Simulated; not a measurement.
**CH3FSn: relaxed scan of one distance in Python**

Aim: a relaxed scan of one distance, for CH3FSn, run from a script. SMILES: [CH3][Sn][F].

All numbers are computed with an electronic-structure code through its Python package. Level of theory: PBE+D4/def2-SVP.

### 1 The structure

Bond lengths: C1–Sn2 2.095 Å, Sn2–F3 1.922 Å, C1–H4 1.077 Å, C1–H5 1.110 Å, C1–H6 1.179 Å. Angles: C1–Sn2–F3 107.6°, Sn2–C1–H4 112.4°, Sn2–C1–H5 113.4°, Sn2–C1–H6 110.0°, H4–C1–H5 106.2°, H4–C1–H6 109.0°, H5–C1–H6 105.4°.

No structure file is read: the coordinates are typed or built in the script.

### 2 Script

relaxed_scan_ch3fsn.py

```python
import dft as az
import numpy as np

geometry_ang = [
    ("C", [-0.3847, 0.4119, -0.3141]),
    ("Sn", [0.3054, -0.6382, 1.3621]),
    ("F", [1.7283, -1.7924, 0.7801]),
    ("H", [-0.7305, -0.2439, -1.0954]),
    ("H", [0.3862, 1.0636, -0.7747]),
    ("H", [-1.2626, 1.1349, -0.0042]),
]
geometry = az.Crystal.molecule()
for symbol, xyz in geometry_ang:
    geometry = geometry.atom(symbol, xyz)

calc = (
    geometry.calculation()
    .basis(gaussian="def2-SVP")
    .functional("PBE", dispersion="d4")
)
symbols = [site.symbol for site in geometry.cartesian_sites]
pairs = [(0, 1), (0, 3), (0, 4), (0, 5), (1, 2)]
print("held (A)   E (eV)        ", "  ".join(f"{symbols[i]}{i}-{symbols[j]}{j}" for i, j in pairs))
for length in [0.99, 1.08, 1.16, 1.29, 1.45]:
    report = calc.relax(constraints=[az.DistanceConstraint((0, 3), at=length)], force_tolerance=0.02, max_steps=60).run(threads=1).report
    xyz = np.array(report["positions_ang"])
    print(f"{length:6.2f} {report['free_energy_ev']:14.5f}  ", "  ".join(f"{np.linalg.norm(xyz[i] - xyz[j]):.3f}" for i, j in pairs))
```

### 3 The input behind the calls

The engine receives this input (first run):

```yaml
crystal:
  periodic: [false, false, false]
  atoms:
    - { symbol: C, position_ang: [-0.3847, 0.4119, -0.3141] }
    - { symbol: Sn, position_ang: [0.3054, -0.6382, 1.3621] }
    - { symbol: F, position_ang: [1.7283, -1.7924, 0.7801] }
    - { symbol: H, position_ang: [-0.7305, -0.2439, -1.0954] }
    - { symbol: H, position_ang: [0.3862, 1.0636, -0.7747] }
    - { symbol: H, position_ang: [-1.2626, 1.1349, -0.0042] }
basis:
  gaussian:
    orbitals: def2-SVP
hamiltonian:
  xc: pbe
  dispersion: d4
relax:
  f_tol: 0.02
  max_steps: 60
  constraints:
    - { distance: [0, 3], at: 0.99 }
```

### 4 Launch

Started as:

```
python relaxed_scan_ch3fsn.py
```

Log:

```text
held (A)   E (eV)         C0-Sn1  C0-H3  C0-H4  C0-H5  Sn1-F2
DeckWarning: relax.constraints: the input's atoms, or those drawn, lie off the distances that are held; a relaxation that starts there is brought onto them ahead of its first SCF, by positions alone, an atom by 4.35e-2 Å at the most. With the symmetry [...]
  0.99    -9627.49408   2.221  0.990  1.112  1.111  1.989
  1.08    -9627.75588   2.219  1.080  1.111  1.109  1.987
  1.16    -9627.73784   2.217  1.160  1.111  1.109  1.986
  1.29    -9627.43347   2.210  1.290  1.108  1.109  1.987
  1.45    -9626.85626   2.200  1.450  1.107  1.108  1.986
```

(Warnings from the package without file and line, shortened, repeats left out.)

Run time: 1.7 min. Hardware: 1 thread of Arm Neoverse V1, shared host; peak memory 0.21 GiB.

### 5 The runs side by side

The 5 runs, in the order started:

```tsv
run	distance (Å)	energy from run 2 (eV)	SCF cycles in all	CPU time (s)
1	0.99	0.2618	178	36
2	1.08	0.0000	73	12
3	1.16	0.0180	73	12
4	1.29	0.3224	129	25
5	1.45	0.8996	100	19
```

### 6 The relaxation of run 1, step by step

The steps of the relaxation:

| step | energy from step 1 (eV) | largest force component (eV/Å) |
| --- | --- | --- |
| 1 | 0.0000 | 2.3943 |
| 2 | -0.2638 | 0.7384 |
| 3 | -0.3126 | 0.3099 |
| 4 | -0.3223 | 0.1241 |
| 5 | -0.3267 | 0.0712 |
| 6 | -0.3278 | 0.0201 |
| 7 | -0.3282 | 0.0181 |
| 8 | -0.3292 | 0.1800 |
| 9 | -0.3316 | 0.0870 |
| 10 | -0.3350 | 0.0176 |
| 11 | -0.3214 | 0.4950 |
| 12 | -0.3368 | 0.1057 |
| 13 | -0.3367 | 0.1491 |
| 14 | -0.3379 | 0.0310 |
| 15 | -0.3387 | 0.0524 |
| 16 | -0.3392 | 0.0768 |
| 17 | -0.3395 | 0.0767 |
| 18 | -0.3398 | 0.0476 |
| 19 | -0.3402 | 0.0028 |
| 20 | -0.3403 | 0.0237 |
| 21 | -0.3404 | 0.0149 |

Step 1 is the start. Steps 11, 13 were tried and not accepted.

Before: Bond lengths: C1–Sn2 2.095 Å, Sn2–F3 1.922 Å, C1–H4 1.077 Å, C1–H5 1.110 Å, C1–H6 1.179 Å. Angles: C1–Sn2–F3 107.6°, Sn2–C1–H4 112.4°, Sn2–C1–H5 113.4°, Sn2–C1–H6 110.0°, H4–C1–H5 106.2°, H4–C1–H6 109.0°, H5–C1–H6 105.4°.

After: Bond lengths: C1–Sn2 2.221 Å, Sn2–F3 1.989 Å, C1–H4 0.990 Å, C1–H5 1.112 Å, C1–H6 1.111 Å. Angles: C1–Sn2–F3 93.9°, Sn2–C1–H4 109.3°, Sn2–C1–H5 109.3°, Sn2–C1–H6 109.9°, H4–C1–H5 110.4°, H4–C1–H6 110.8°, H5–C1–H6 107.1°.

### 7 How the relaxation of run 5 went

The steps of the relaxation:

```csv
step,energy from step 1 (eV),largest force component (eV/Å)
1,0.0000,3.5134
2,-0.4445,0.5414
3,-0.4720,0.2405
4,-0.4832,0.1143
5,-0.4980,0.4376
6,-0.5062,0.1203
7,-0.5098,0.0781
8,-0.5087,0.1348
9,-0.5116,0.0446
10,-0.5118,0.0148
```

Step 1 is the start. Step 8 was tried and not accepted.

Before: Bond lengths: C1–Sn2 2.095 Å, Sn2–F3 1.922 Å, C1–H4 1.077 Å, C1–H5 1.110 Å, C1–H6 1.179 Å. Angles: C1–Sn2–F3 107.6°, Sn2–C1–H4 112.4°, Sn2–C1–H5 113.4°, Sn2–C1–H6 110.0°, H4–C1–H5 106.2°, H4–C1–H6 109.0°, H5–C1–H6 105.4°.

After: Bond lengths: C1–Sn2 2.200 Å, Sn2–F3 1.986 Å, C1–H5 1.107 Å, C1–H6 1.108 Å. Angles: C1–Sn2–F3 93.6°, Sn2–C1–H5 116.3°, Sn2–C1–H6 119.9°, H5–C1–H6 112.6°.

### 8 Summary of results

| quantity | value |
| --- | --- |
| runs compared | 5 |
| range of energy | 0.900 eV |
| lowest point, distance (Å) | 1.08 |

What this shows: The lowest point, at 1.08, lies inside the range. The ends stand 0.262 and 0.9 eV above it. Run 5: The relaxation took 8 moves; the largest shift is 0.445 Å, of atom 3 (F). Notes:
- The energies are electronic: no zero-point or thermal terms, and the basis set is short of its limit.
- def2 sets replace the cores of elements past krypton by effective core potentials.
